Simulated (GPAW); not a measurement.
Crystal: MoI.

```
CELL_PARAMETERS angstrom
0.00000 3.17885 3.17885
3.17885 0.00000 3.17885
3.17885 3.17885 0.00000
ATOMIC_POSITIONS crystal
Mo 0.00000 0.00000 0.00000
I 0.75000 0.75000 0.75000
```

The cell was built by a generator and needn't be a form met in nature.

| Item | Value |
| --- | --- |
| Program | GPAW 26.7.0 |
| Task | relaxation of cell and atoms |
| Functional | PBE |
| Potentials or basis | GPAW PAW data sets (gpaw-data 1.2.1) |
| Cutoff | 600 eV |
| Basis | pw |
| k mesh | 7 × 7 × 7 |
| Occupations | fermi-dirac, width 0.05 eV |
| Spin | no spin polarisation |
| Hubbard terms | Mo d U = 4 eV |

At the start: pressure 1.1 GPa; volume 32.12 Å³/atom.

Task: How do energy, volume and symmetry change on relaxing?

Result: Over 3 steps the energy falls by 2.5 meV/atom and the volume is 32.84 Å³/atom (+2.2 %); space group F-43m (No. 216, to 0.05 Å).

The path:
```csv
step,energy change (eV),largest force (eV/Å),pressure (GPa),volume (Å³)
1,0.0000,0.0000,1.05,64.25
2,-0.0018,0.0000,0.83,64.54
3,-0.0050,0.0000,0.02,65.69
```

Final structure:
```
CELL_PARAMETERS angstrom
0.00000 3.20249 3.20249
3.20249 0.00000 3.20249
3.20249 3.20249 0.00000
ATOMIC_POSITIONS crystal
Mo 0.00000 0.00000 0.00000
I 0.75000 0.75000 0.75000
```

Caveat: the real-space grid changes only in steps as the cell moves; an odd number of electrons without spin polarisation forces a metal; a magnetic or distorted state may lie lower; U without spin polarisation on a metal has little footing.

Time and hardware: the PBE+U cell relaxation behind this (2 atoms in its input) took 63 s on one thread of Arm Neoverse V1. The host was shared with other jobs.
